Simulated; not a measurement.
# Exchange and kinetic functionals tested on atomic densities: K⁴⁺, Si⁴⁺, Rh¹⁵⁺, Cr⁺, P, At²⁺

The task here is to estimate one member of a computed series from the others.

The numbers are computed with a radial shooting solver on a logarithmic mesh, Libxc functionals (non-relativistic Kohn-Sham, exchange-only B88, spin-polarised, spherical densities, point nucleus; open shells are filled with parallel spins first), except any that are marked as measured or tabulated.

### Starting point

| Item | Value |
| --- | --- |
| species | K⁴⁺ ([Ne] 3s2 3p3), Si⁴⁺ ([Ne]), Rh¹⁵⁺ ([Ar] 3d10 4s2), Cr⁺ ([Ar] 3d5), P ([Ne] 3s2 3p3), At²⁺ ([Hg] 6p3) |

Set-up of the first run:

The run's settings:

```text
Z 19
configuration [Ne] 3s2 3p3
relativity non-relativistic
functional b88,
spin polarised
nucleus point
```

Run with:

```
> python run_ks.py task.json out
```

This one command runs every case of the session in turn.

Among the steps run: K⁴⁺, [Ne] 3s2 3p3.

One of the session's tables, all rows but one given; the rest of the session is left out.

Radial moments (bohr):

| level | <r> | outermost maximum (interpolated) | 90 % within | nodes |
| --- | --- | --- | --- | --- |
| 2s up | ? | ? | ? | ? |
| 2s down | 0.3890 | 0.320 | 0.606 | 1 |
| 2p up | 0.3502 | 0.263 | 0.579 | 0 |
| 2p down | 0.3499 | 0.263 | 0.577 | 0 |
| 3s up | 1.172 | 1.04 | 1.73 | 2 |
| 3s down | 1.183 | 1.04 | 1.76 | 2 |
| 3p up | 1.237 | 1.08 | 1.86 | 1 |
| 3p down | 1.258 | 1.08 | 1.91 | 1 |

**Question.** Estimate the row for 2s up.

**Answer.** <r>: 0.3895; outermost maximum (interpolated): 0.320; 90 % within: 0.607; nodes: 1. In the column «<r>» it lies between 2s down (0.3890) and 3s up (1.172).

Cost: 6 timed runs behind this took 0.15 to 0.45 s of wall time each (median 0.21 s), on one thread of Arm Neoverse N1. The hosts were shared, so the times are rough.
